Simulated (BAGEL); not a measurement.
**As2H4: HF/STO-3G (density fitting with qzvpp-jkfit)**

What is the electronic atomisation energy of As2H4 at HF/STO-3G (density fitting with qzvpp-jkfit)? 

The calculation is run with BAGEL 1.2.2.

10 further runs of the same task are left out: 10 set aside as unsound or not needed.

### 1 The structure to begin with

As2H4: 6 atoms, total charge 0, spin state singlet. The shape comes from GFN2-xTB, which is rough for such elements, and wasn't checked as a minimum.

Bond lengths: As1–As2 2.386 Å, As1–H3 1.509 Å, As1–H4 1.509 Å, As2–H5 1.509 Å, As2–H6 1.509 Å. Angles: As1–As2–H5 92.4°, As1–As2–H6 92.4°, As2–As1–H3 92.4°, As2–As1–H4 92.4°, H5–As2–H6 88.7°, H3–As1–H4 88.7°.

### 2 The energy at HF/STO-3G (density fitting with qzvpp-jkfit)

Contents of input.json:

```json
{ "bagel": [

{
  "title": "molecule",
  "basis": "sto-3g",
  "df_basis": "qzvpp-jkfit",
  "angstrom": true,
  "geometry": [
    { "atom": "As", "xyz": [      -0.081870,      -0.772310,      -0.905240 ] },
    { "atom": "As", "xyz": [       0.082170,       0.774920,       0.903340 ] },
    { "atom": "H", "xyz": [      -1.249620,      -1.487460,      -0.270700 ] },
    { "atom": "H", "xyz": [      -1.064440,       0.101290,      -1.646510 ] },
    { "atom": "H", "xyz": [       1.059290,      -0.101800,       1.647560 ] },
    { "atom": "H", "xyz": [       1.254460,       1.485360,       0.271550 ] }
  ]
},

{ "title": "hf" },

{ "title": "print", "file": "orbitals.molden", "orbitals": true }

]}
```

Command:

```bash
$ BAGEL_NUM_THREADS=1 BAGEL input.json > input.out
```

The program printed:

```text
* using 1 threads per process

  ===============================================================
  ===============================================================

  *** Geometry ***

  { "atom" : "As", "xyz" : [     -0.154712,     -1.459454,     -1.710656 ] },
  { "atom" : "As", "xyz" : [      0.155279,      1.464387,      1.707065 ] },
  { "atom" : "H", "xyz" : [     -2.361440,     -2.810892,     -0.511549 ] },
  { "atom" : "H", "xyz" : [     -2.011500,      0.191410,     -3.111453 ] },
  { "atom" : "H", "xyz" : [      2.001768,     -0.192374,      3.113437 ] },
  { "atom" : "H", "xyz" : [      2.370586,      2.806924,      0.513155 ] },

  Number of auxiliary basis functions:      604

  Since a DF basis is specified, we compute 2- and 3-index integrals:
    o Being stored without compression. Storage requirement is 0.008 GB

  Number of basis functions:       40
  Number of electrons      :       70

    * METHOD: MOLECULE                             0.37

  *** RHF ***

  === Nuclear Repulsion ===
   313.2130416626

      * DIIS with orbital gradients will be used.

  === RHF iteration (sto-3g) ===
      0      -4420.90102737          0.00249402           0.07
      1      -4420.90599047          0.00048456           0.06
      2      -4420.90626682          0.00007834           0.06
      3      -4420.90627650          0.00000823           0.06
      4      -4420.90627662          0.00000103           0.06
      5      -4420.90627662          0.00000015           0.06
      6      -4420.90627662          0.00000002           0.07
      7      -4420.90627662          0.00000000           0.06
    * SCF iteration converged.

    * Permanent dipole moment:
           (    0.000217,     0.001057,    -0.001022) a.u.

    * METHOD: HF                                   0.66

    * METHOD: PRINT                                0.00

  ===============================================================
```

It took 1.6 s on 1 thread of Intel Xeon Platinum 8488C (Sapphire Rapids), shared host; peak memory 0.089 GiB.

### 3 The As atom, same level

Contents of hf.json:

```json
{ "bagel": [

{
  "title": "molecule",
  "basis": "sto-3g",
  "df_basis": "qzvpp-jkfit",
  "angstrom": true,
  "geometry": [
    { "atom": "As", "xyz": [       0.000000,       0.000000,       0.000000 ] }
  ]
},

{ "title": "uhf", "nopen": 3 },

{ "title": "print", "file": "orbitals.molden", "orbitals": true }

]}
```

Run the same way, it converges to -2209.26384 Eh (log not shown).

### 4 The H atom at the same level

Contents of calc.json:

```json
{ "bagel": [

{
  "title": "molecule",
  "basis": "sto-3g",
  "df_basis": "qzvpp-jkfit",
  "angstrom": true,
  "geometry": [
    { "atom": "H", "xyz": [       0.000000,       0.000000,       0.000000 ] }
  ]
},

{ "title": "uhf", "nopen": 1 },

{ "title": "print", "file": "orbitals.molden", "orbitals": true }

]}
```

Run the same way, it converges to -0.46658 Eh (log not shown).

### 5 Results

Level: HF/STO-3G (density fitting with qzvpp-jkfit).

| quantity | value |
| --- | --- |
| molecule: total energy | -4420.90628 Eh |
| molecule: dipole moment | 0.00 D |
| molecule: HOMO energy | -6.60 eV |
| molecule: LUMO energy | 8.20 eV |
| molecule: HOMO–LUMO gap | 14.80 eV |
| As atom: total energy | -2209.26384 Eh |
| As atom: dipole moment | 0.00 D |
| As atom: ⟨S²⟩ | 3.750 |
| H atom: total energy | -0.46658 Eh |
| H atom: dipole moment | 0.00 D |
| H atom: ⟨S²⟩ | 0.750 |
| electronic atomisation energy | 13.939 eV |

In words: Taking the molecule apart into free atoms costs 13.94 eV (321 kcal/mol), before zero-point energy and without spin-orbit coupling. Hartree–Fock lacks the correlation of the bonding pairs, which as a rule makes this value much too low; in minimal bases other errors can mask that. In a minimal basis such a difference can be off by several eV, whatever the method.
